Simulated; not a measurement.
# Cs2NaMoIr6 (element-swapped structure): how the settings move a single-point run

Question: which choices in the input matter for Cs2NaMoIr6 (element-swapped structure)?

Method: reference: DFT r2SCAN, plane waves, PAW, scalar-relativistic, no spin polarisation.

### Step 1. The starting structure

The structure is cubic, space group Fm-3m (No. 225). Conventional cell: a = 9.508 Å, b = 9.508 Å, c = 9.508 Å, α = 90.00°, β = 90.00°, γ = 90.00°. Cs (site symmetry -43m) has 12 Ir at 3.36 Å as nearest neighbours. Mo (site symmetry m-3m) is surrounded by 6 Ir at 2.23 Å. Ir (site symmetry 4mm) is surrounded by 1 Mo at 2.23 Å and 1 Na at 2.52 Å. Na (site symmetry m-3m) has 6 Ir at 2.52 Å as nearest neighbours.

Coordinates:

```xyz
10
Lattice="0.0000 4.7538 4.7538 4.7538 0.0000 4.7538 4.7538 4.7538 0.0000" Properties=species:S:1:pos:R:3 pbc="T T T"
Cs    7.1308    7.1308    7.1308
Cs    2.3769    2.3769    2.3769
Mo    4.7538    4.7538    4.7538
Ir    6.9885    4.7538    4.7538
Ir    4.7538    6.9885    4.7538
Ir    2.5192    4.7538    4.7538
Ir    4.7538    2.5192    4.7538
Ir    4.7538    4.7538    6.9885
Ir    4.7538    4.7538    2.5192
Na    0.0000    0.0000    0.0000
```

### Step 2. Baseline

input.yaml

```yaml
crystal:
  lattice:
    - [0.0, 4.753846, 4.753846]
    - [4.753846, 0.0, 4.753846]
    - [4.753846, 4.753846, 0.0]
  atoms:
    - { symbol: Cs, position: [0.75, 0.75, 0.75] }
    - { symbol: Cs, position: [0.25, 0.25, 0.25] }
    - { symbol: Mo, position: [0.5, 0.5, 0.5] }
    - { symbol: Ir, position: [0.26496, 0.73504, 0.73504] }
    - { symbol: Ir, position: [0.73504, 0.26496, 0.73504] }
    - { symbol: Ir, position: [0.73504, 0.26496, 0.26496] }
    - { symbol: Ir, position: [0.26496, 0.73504, 0.26496] }
    - { symbol: Ir, position: [0.73504, 0.73504, 0.26496] }
    - { symbol: Ir, position: [0.26496, 0.26496, 0.73504] }
    - { symbol: Na, position: [0.0, 0.0, 0.0] }
  symmetry: { tolerance: 0.0003 }
kpoints:
  mp_grid: { grid: [4, 4, 4], shift: [0, 0, 0] }
magnetization:
  spin_polarized: false
scf:
  occupations: { method: fermi_dirac, width: 0.0218 }
hamiltonian:
  pseudopotentials: { kind: paw }
  xc: r2scan
basis:
  ecutwfc: 500
output:
  forces: true
  stress: true
  eigenvalues: true
```

Started as:

```sh
$ dft run input.yaml --threads 1 --pin off --max-ram 2560MiB --backend cpu --events-out ev --progress --plain --runs-dir out
```

Log (excerpt; [...] marks lines left out):

```text
Warning: RAYON_NUM_THREADS=1 ignored (pool sized by the plan → 1); use --threads N
[...]
Pseudopotentials: kind: paw
Pseudopotential: Cs, paw, valence charge 9, recommended cutoff 500 eV (meta_gga), Cs.paw
Pseudopotential: Mo, paw, valence charge 14, recommended cutoff 500 eV (meta_gga), Mo.paw
Pseudopotential: Ir, paw, valence charge 17, recommended cutoff 500 eV (meta_gga), Ir.paw
Pseudopotential: Na, paw, valence charge 9, recommended cutoff 500 eV (meta_gga), Na.paw
Functional definition: r2SCAN
[...]
Crystal: 10 atoms, lattice volume = 214.865 Å³
Basis set: ecut = 500 eV, 5577 PW (Γ), exchange–correlation on 200×200×200 points (64 copies of the dense FFT grid, shifted against one another)
Bands: 86, of which v1, the nominal top of the filled ones, is band 72 counted from 1 (71 counted from 0)
Symmetry: 48 space group operations
Space group: Fm-3m (ITA 225), of the structure as read, at distance tolerance 1.8e-3 Å
k-points: 8 of 64
[...]
SCF iter   1: F=—  HF=-89501.454868 eV  |F-HF|=—  |Δ(HF+E_count)|=         —  Δρ=2.14e-2  dr2=1.61e0  dr2_τ=4.98e-1  ethr=1.77e-3  ⟨swp⟩=6.0  Hψ=2452  notcnv=0  defer=2
[...]
SCF iter   7: F=-89501.497718 eV  HF=-89501.497718 eV  |F-HF|=1.03e-8  |Δ(HF+E_count)|=   1.49e-6  Δρ=7.74e-6  dr2=7.95e-8  dr2_τ=1.18e-8  ethr=6.99e-11  ⟨swp⟩=9.5  Hψ=2816  notcnv=0
[...]
SCF converged after 7 iterations
Free energy (F): -89501.497718 eV
[...]
E sigma→0 (E₀):  -89501.493636 eV
Entropy (-TS):   -0.008163 eV (-0.816 meV/atom)
Fermi energy:    13.481404 eV
[...]
--- Forces (eV/Å), atoms counted from 1 ---
  atom   1  Cs    -0.00000000     0.00000000     0.00000000
  atom   2  Cs    -0.00000000     0.00000000     0.00000000
  atom   3  Mo     0.00000000    -0.00000000    -0.00000000
  atom   4  Ir     2.53708668    -0.00000000     0.00000000
  atom   5  Ir     0.00000000     2.53708668    -0.00000000
  atom   6  Ir    -2.53708668    -0.00000000    -0.00000000
  atom   7  Ir     0.00000000    -2.53708668     0.00000000
  atom   8  Ir     0.00000000    -0.00000000     2.53708668
[...]
--- Stress (GPa, compression-positive) ---
       14.150150       0.000000       0.000000
       -0.000000      14.150150       0.000000
       -0.000000       0.000000      14.150150
  P = ⅓ Tr σ = 14.1502 GPa (141.502 kbar)
--- Band table (eV; the first three rows and the last of 8) ---
[...]
```

Run time: 9 s. Hardware: 1 thread of AMD EPYC 9R45 (Zen 5), shared host; peak memory 1.1 GiB.

### Step 3. Changing settings: occupations.method gaussian, occupations.width 0.3, mixing.algorithm msr1, mixing.beta 0.9, mixing.ndim 8

input.yaml: that of step 2 with these lines changed.

```diff
@@ -22,3 +22,4 @@
 scf:
-  occupations: { method: fermi_dirac, width: 0.0218 }
+  occupations: { method: gaussian, width: 0.3 }
+  mixing: { algorithm: msr1, beta: 0.9, ndim: 8 }
 hamiltonian:
```

Started as:

```sh
$ dft run input.yaml --threads 1 --pin off --max-ram 2560MiB --backend cpu --events-out ev --progress --plain --runs-dir out
```

Log (excerpt; [...] marks lines left out):

```text
Warning: RAYON_NUM_THREADS=1 ignored (pool sized by the plan → 1); use --threads N
[...]
Pseudopotentials: kind: paw
Pseudopotential: Cs, paw, valence charge 9, recommended cutoff 500 eV (meta_gga), Cs.paw
Pseudopotential: Mo, paw, valence charge 14, recommended cutoff 500 eV (meta_gga), Mo.paw
Pseudopotential: Ir, paw, valence charge 17, recommended cutoff 500 eV (meta_gga), Ir.paw
Pseudopotential: Na, paw, valence charge 9, recommended cutoff 500 eV (meta_gga), Na.paw
Functional definition: r2SCAN
[...]
Crystal: 10 atoms, lattice volume = 214.865 Å³
Basis set: ecut = 500 eV, 5577 PW (Γ), exchange–correlation on 200×200×200 points (64 copies of the dense FFT grid, shifted against one another)
Bands: 86, of which v1, the nominal top of the filled ones, is band 72 counted from 1 (71 counted from 0)
Symmetry: 48 space group operations
[...]
SCF converged after 9 iterations
Free energy (F): -89501.710180 eV
[...]
E sigma→0 (E₀):  -89501.478229 eV
Entropy (-TS):   -0.463902 eV (-46.390 meV/atom)
Fermi energy:    13.482335 eV
[...]
--- Forces (eV/Å), atoms counted from 1 ---
  atom   1  Cs    -0.00000000    -0.00000000    -0.00000000
  atom   2  Cs    -0.00000000     0.00000000    -0.00000000
  atom   3  Mo     0.00000000    -0.00000000    -0.00000000
  atom   4  Ir     2.61509125     0.00000000    -0.00000000
  atom   5  Ir    -0.00000000     2.61509125     0.00000000
  atom   6  Ir    -2.61509125    -0.00000000    -0.00000000
  atom   7  Ir     0.00000000    -2.61509125    -0.00000000
  atom   8  Ir    -0.00000000     0.00000000     2.61509125
[...]
--- Stress (GPa, compression-positive) ---
       14.279793       0.000000      -0.000000
       -0.000000      14.279793       0.000000
        0.000000       0.000000      14.279793
  P = ⅓ Tr σ = 14.2798 GPa (142.798 kbar)
--- Band table (eV; the first three rows and the last of 8) ---
[...]
```

It took 11 s on 1 thread of AMD EPYC 9R45 (Zen 5), shared host; peak memory 1.1 GiB.

Changing the smearing and mixing moves the energy by +1.5 meV/atom (σ→0 values), and the largest force goes from 2.54 to 2.62 eV/Å. Cost: 9 SCF cycles against 7.

### Step 4. Variant: xc lda

input.yaml: that of step 2 with these lines changed.

```diff
@@ -25,3 +25,3 @@
   pseudopotentials: { kind: paw }
-  xc: r2scan
+  xc: lda
 basis:
```

Started as:

```sh
$ dft run input.yaml --threads 1 --pin off --max-ram 2560MiB --backend cpu --events-out ev --progress --plain --runs-dir out
```

Log (excerpt; [...] marks lines left out):

```text
Warning: RAYON_NUM_THREADS=1 ignored (pool sized by the plan → 1); use --threads N
[...]
Pseudopotentials: kind: paw
Pseudopotential: Cs, paw, valence charge 9, recommended cutoff 420 eV (normal), Cs.paw
Pseudopotential: Mo, paw, valence charge 14, recommended cutoff 420 eV (normal), Mo.paw
Pseudopotential: Ir, paw, valence charge 17, recommended cutoff 420 eV (normal), Ir.paw
Pseudopotential: Na, paw, valence charge 9, recommended cutoff 420 eV (normal), Na.paw
Functional definition: SPW92
[...]
Crystal: 10 atoms, lattice volume = 214.865 Å³
Basis set: ecut = 500 eV, 5577 PW (Γ)
Bands: 86, of which v1, the nominal top of the filled ones, is band 72 counted from 1 (71 counted from 0)
Symmetry: 48 space group operations
Space group: Fm-3m (ITA 225), of the structure as read, at distance tolerance 1.8e-3 Å
k-points: 8 of 64
[...]
SCF converged after 7 iterations
Free energy (F): -87280.276488 eV
[...]
E sigma→0 (E₀):  -87280.268682 eV
Entropy (-TS):   -0.015613 eV (-1.561 meV/atom)
Fermi energy:    13.227885 eV
[...]
--- Forces (eV/Å), atoms counted from 1 ---
  atom   1  Cs     0.00000000    -0.00000000    -0.00000000
  atom   2  Cs     0.00000000     0.00000000    -0.00000000
  atom   3  Mo     0.00000000    -0.00000000     0.00000000
  atom   4  Ir     2.26995021    -0.00000000     0.00000000
  atom   5  Ir    -0.00000000     2.26995021    -0.00000000
  atom   6  Ir    -2.26995021    -0.00000000    -0.00000000
  atom   7  Ir     0.00000000    -2.26995021    -0.00000000
  atom   8  Ir    -0.00000000     0.00000000     2.26995021
[...]
--- Stress (GPa, compression-positive) ---
        8.017134      -0.000000       0.000000
        0.000000       8.017134      -0.000000
        0.000000       0.000000       8.017134
  P = ⅓ Tr σ = 8.0171 GPa (80.171 kbar)
--- Band table (eV; the first three rows and the last of 8) ---
[...]
```

Wall time 5.2 s (1 thread of AMD EPYC 9R45 (Zen 5), shared host); peak memory 0.61 GiB.

A change of functional puts the total energy on another scale; the pressure goes from 14.2 to 8.0 GPa and the largest force goes from 2.54 to 2.27 eV/Å. At this fixed cell a lower pressure means that this functional prefers a smaller volume than the reference. Cost: 5.2 s against 9 s.

### Step 5. Variant: hubbard.sites [{species: Ir, l: d, u_eff: 6.0}], hubbard.double_counting fll, ecutwfc 200 eV

input.yaml: that of step 2 with these lines changed.

```diff
@@ -26,4 +26,5 @@
   xc: r2scan
+  hubbard: { sites: [{ species: Ir, l: d, u_eff: 6.0 }], double_counting: fll }
 basis:
-  ecutwfc: 500
+  ecutwfc: "200 eV"
 output:
@@ -32 +33,5 @@
   eigenvalues: true
+  write_density: true
+  write_potential: true
+  elf: true
+  volumetric_format: npy
```

Started as:

```sh
$ dft run input.yaml --threads 1 --pin off --max-ram 2560MiB --backend cpu --events-out ev --progress --plain --runs-dir out
```

Log (excerpt; [...] marks lines left out):

```text
Warning: basis.ecutwfc = 200 eV is below the records' recommended 500 eV, and the density's cutoff is lower with it unless basis.ecutrho_ratio is high enough to keep the records' density cutoff: compare with a run at a higher cutoff
Warning: RAYON_NUM_THREADS=1 ignored (pool sized by the plan → 1); use --threads N
Cs: projections on atomic orbitals take those of the free atom [Kr 4d10] 5s2 5p6 6s1, of charge +0.00 (hamiltonian.pseudopotentials.projection_atoms); the dataset's partial waves leave at most 8.5e-6 of an orbital's norm unspanned inside its sphere
Mo: projections on atomic orbitals take those of the free atom [Ar 3d10] 4s2 4p6 4d5 5s1, of charge +0.00 (hamiltonian.pseudopotentials.projection_atoms); the dataset's partial waves leave at most 6.0e-6 of an orbital's norm unspanned inside its sphere
[...]
SCF iter  11: F=-89412.226683 eV  HF=-89412.226683 eV  |F-HF|=5.16e-8  |Δ(HF+E_count)|=   1.52e-7  Δρ=4.66e-6  dr2=9.93e-8  dr2_τ=1.53e-9  ethr=6.99e-11  ⟨swp⟩=11.0  Hψ=4534  notcnv=0
[...]
SCF converged after 11 iterations
Free energy (F): -89412.226683 eV
[...]
E sigma→0 (E₀):  -89412.218143 eV
Entropy (-TS):   -0.017081 eV (-1.708 meV/atom)
Fermi energy:    12.537057 eV
[...]
--- Forces (eV/Å), atoms counted from 1 ---
  atom   1  Cs     0.00000000    -0.00000000     0.00000000
  atom   2  Cs    -0.00000000     0.00000000    -0.00000000
  atom   3  Mo     0.00000000    -0.00000000     0.00000000
  atom   4  Ir     3.82310841     0.00000000     0.00000000
  atom   5  Ir    -0.00000000     3.82310841     0.00000000
  atom   6  Ir    -3.82310841    -0.00000000    -0.00000000
  atom   7  Ir     0.00000000    -3.82310841    -0.00000000
  atom   8  Ir    -0.00000000     0.00000000     3.82310841
[...]
--- Stress (GPa, compression-positive) ---
       14.290323       0.000000       0.000000
       -0.000000      14.290323       0.000000
       -0.000000       0.000000      14.290323
  P = ⅓ Tr σ = 14.2903 GPa (142.903 kbar)
--- Band table (eV; the first three rows and the last of 8) ---
[...]
Occupation matrices written to <dir>
```

Run time: 7.2 s. Hardware: 1 thread of AMD EPYC 9R45 (Zen 5), shared host; peak memory 0.61 GiB.

Changing the Hubbard U and cutoff moves the energy by +8.93 eV/atom, and the largest force goes from 2.54 to 3.82 eV/Å. The U term adds an energy of its own, so the shift says nothing about which run is better. The log warns that the cutoff is under what these potentials recommend, so the shift holds truncation error.

### Step 6. A further run, with the input changed

input.yaml: that of step 2 with these lines changed.

```diff
@@ -23,2 +23,3 @@
   occupations: { method: fermi_dirac, width: 0.0218 }
+  max_iter: 75
 hamiltonian:
@@ -28,2 +29,3 @@
   ecutwfc: 500
+  ecutrho_ratio: 1
 output:
```

Started as:

```sh
$ dft run input.yaml --threads 1 --pin off --max-ram 2560MiB --backend cpu --events-out ev --progress --plain --runs-dir out
```

Log (excerpt; [...] marks lines left out):

```text
Warning: basis.ecutrho_ratio = 1 (ecutrho = 500 eV) is below the records' recommended 2000 eV
settings of this run that can trade accuracy for cost: basis.ecutrho_ratio < 4. Do not mix this run's numbers with those of runs without the same settings; the input reference describes each key
Warning: RAYON_NUM_THREADS=1 ignored (pool sized by the plan → 1); use --threads N
[...]
Pseudopotentials: kind: paw
Pseudopotential: Cs, paw, valence charge 9, recommended cutoff 500 eV (meta_gga), Cs.paw
Pseudopotential: Mo, paw, valence charge 14, recommended cutoff 500 eV (meta_gga), Mo.paw
Pseudopotential: Ir, paw, valence charge 17, recommended cutoff 500 eV (meta_gga), Ir.paw
Pseudopotential: Na, paw, valence charge 9, recommended cutoff 500 eV (meta_gga), Na.paw
Functional definition: r2SCAN
[...]
Crystal: 10 atoms, lattice volume = 214.865 Å³
[...]
Free energy (F): -89502.794304 eV
[...]
E sigma→0 (E₀):  -89502.790897 eV
Entropy (-TS):   -0.006815 eV (-0.682 meV/atom)
Fermi energy:    13.515470 eV
[...]
--- Forces (eV/Å), atoms counted from 1 ---
  atom   1  Cs     0.00000000    -0.00000000    -0.00000000
  atom   2  Cs    -0.00000000     0.00000000     0.00000000
  atom   3  Mo     0.00000000     0.00000000    -0.00000000
  atom   4  Ir     2.93869961    -0.00000000     0.00000000
  atom   5  Ir    -0.00000000     2.93869961     0.00000000
  atom   6  Ir    -2.93869961    -0.00000000    -0.00000000
  atom   7  Ir     0.00000000    -2.93869961    -0.00000000
  atom   8  Ir     0.00000000     0.00000000     2.93869961
[...]
--- Stress (GPa, compression-positive) ---
       20.831089      -0.000000      -0.000000
       -0.000000      20.831089       0.000000
       -0.000000       0.000000      20.831089
  P = ⅓ Tr σ = 20.8311 GPa (208.311 kbar)
--- Band table (eV; the first three rows and the last of 8) ---
[...]
settings of this run that can trade accuracy for cost: basis.ecutrho_ratio < 4. Do not mix this run's numbers with those of runs without the same settings; the input reference describes each key
```

Run time: 10 s. Hardware: 1 thread of AMD EPYC 9R45 (Zen 5), shared host; peak memory 0.78 GiB.

### Step 7. Can this result be trusted?

This run ends as converged, with warnings (cutoff below recommended). Its log warns: «basis.ecutrho_ratio = 1 (ecutrho = 500 eV) is below the records' recommended 2000 eV»

In the input, basis.ecutrho_ratio is 1. The density cutoff must be at least four times the energy cutoff of the waves.

The way back: delete basis.ecutrho_ratio (the default then holds).

Changing the numerical grids moves the energy by -129.7 meV/atom, and the pressure goes from 14.2 to 20.8 GPa and the largest force goes from 2.54 to 2.94 eV/Å. The log warns that the cutoff is under what these potentials recommend, so the shift holds truncation error.

### Step 8. All runs together

| run | ending | energy change | pressure (GPa) | gap (eV) | force (eV/Å) | cycles | time |
| --- | --- | --- | --- | --- | --- | --- | --- |
| reference | converged | 0 | 14.2 | 0.00 | 2.54 | 7 | 9 s |
| 1: occupations.method gaussian, occupations.width 0.3, mixing.algorithm msr1, mixing.beta 0.9, mixing.ndim 8 | converged | +1.5 meV/atom (σ→0) | 14.3 | 0.00 | 2.62 | 9 | 11 s |
| 2: xc lda | converged | not comparable | 8.0 | 0.00 | 2.27 | 7 | 5.2 s |
| 3: hubbard.sites [{species: Ir, l: d, u_eff: 6.0}], hubbard.double_counting fll, ecutwfc 200 eV | converged | +8.93 eV/atom (U changed: no physical gain or loss) | 14.3 | 0.00 | 3.82 | 11 | 7.2 s |
| 4: ecutrho_ratio 1 | converged | -129.7 meV/atom | 20.8 | 0.00 | 2.94 | 8 | 10 s |

Times don't compare one to one where runs were asked for different outputs or read a saved state (see the inputs); cycles may leave out searches for a lower state.

Residual by cycle in the longest SCF loop of each run; runs are numbered as in the table. The quantity is the density residual dr2, in eV.

| cycle | reference | run 1 | run 2 | run 3 | run 4 |
| --- | --- | --- | --- | --- | --- |
| 1 | 1.61 | 1.59 | 0.477 | 36.9 | 1.4 |
| 2 | 0.107 | 1.18 | 0.107 | 6.98 | 0.0946 |
| 3 | 0.0173 | 0.00954 | 0.00162 | 0.561 | 0.0161 |
| 4 | 1.8e-4 | 4.4e-4 | 1.7e-4 | 0.304 | 2.9e-4 |
| 5 | 3.6e-5 | 6.3e-5 | 2.4e-5 | 0.00595 | 4.5e-5 |
| 6 | 1.2e-6 | 1.0e-5 | 1.7e-6 | 0.0026 | 2.6e-6 |
| 7 | 8.0e-8 | 9.0e-7 | 4.9e-8 | 1.0e-3 | 2.9e-7 |
| 8 | - | 1.1e-7 | - | 1.9e-4 | 1.8e-8 |
| 9 | - | 7.5e-9 | - | 3.6e-6 | - |
| 10 | - | - | - | 6.7e-7 | - |
| 11 | - | - | - | 9.9e-8 | - |

**Reading.** Runs 3 and 4 ran under the cutoff that the potentials recommend, as the log warns, so basis error is mixed into their values. A changed U is a change of model: its shifts are not errors of convergence. The structure is not at rest: the sound run finds 14 GPa, so these are no properties of the relaxed crystal. 

Caveats on the reference run: it is run without spin, though an odd electron count or open d shells could carry moments; the structure is made up and not relaxed.
